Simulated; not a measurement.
## CH₅O₂Si, SMILES C[SiH]([O])O: a rigid torsion scan, step by step

With the program's Python interface.

At the Python prompt:
```pycon
>>> import dft as az
>>> from ase import Atoms
>>> atoms = Atoms(['C', 'Si', 'O', 'O', 'H', 'H', 'H', 'H', 'H'], positions=[
...     [0.2558, 1.0747, -0.1254],
...     [-0.2913, -0.5914, 0.4306],
...     [0.0969, -0.7817, 2.0704],
...     [0.6077, -1.7566, -0.5113],
...     [-0.3204, 1.8728, 0.4549],
...     [-0.0651, 1.2626, -1.2064],
...     [1.3296, 1.2486, -0.0132],
...     [-1.7013, -0.7384, 0.2641],
...     [0.1767, -1.6369, -1.3807],
... ])
>>> # relax first, so that the scan starts from a minimum
>>> first = (
...     az.Crystal.molecule_from_ase(atoms).calculation()
...     .basis(gaussian='def2-SVP')
...     .functional('cam_b3lyp')
...     .spin('collinear', total=1)
...     .relax(force_tolerance=0.02, max_steps=80)
... )
>>> atoms.positions = first.run(threads=1).report['positions_ang']
>>> start = atoms.get_dihedral(0, 1, 3, 8)
>>> energies = {}
>>> for turn in range(0, 360, 40):
...     turned = atoms.copy()
...     turned.set_dihedral(0, 1, 3, 8, start + turn, indices=[3, 8])
...     job = az.Crystal.molecule_from_ase(turned).calculation()
...     job = job.basis(gaussian='def2-SVP')
...     job = job.functional('cam_b3lyp')
...     job = job.spin('collinear', total=1)
...     energies[round((start + turn) % 360)] = job.run(threads=1).report['free_energy_ev']
...
>>> floor = min(energies.values())
>>> print('dihedral C0-Si1-O3-H8 (deg)   E - E(min) (kcal/mol)')
dihedral C0-Si1-O3-H8 (deg)   E - E(min) (kcal/mol)
>>> for angle, e in sorted(energies.items()):
...     print(f'{angle:8d} {23.060548 * (e - floor):14.3f}  ' + '#' * int(30 * (e - floor) / max(max(energies.values()) - floor, 1e-9)))
...
      17          2.372  ##################
      57          2.469  ###################
      97          2.337  ##################
     137          0.970  #######
     177          0.000
     217          1.144  #########
     257          3.161  ########################
     297          3.807  ##############################
     337          3.081  ########################
```

Caveats:
- The scan is rigid and the energies are electronic, in a modest basis. With rigid groups the curve can differ much from the relaxed path, the start wasn't checked as a minimum of this torsion, and equivalent turns needn't return to the same energy.
- The run takes the species as open-shell (spin multiplicity 2), which needn't be its ground state.
- Hardware and time: 4.2 min on 1 thread of Arm Neoverse V1, on a shared host, peak memory 0.33 GiB.
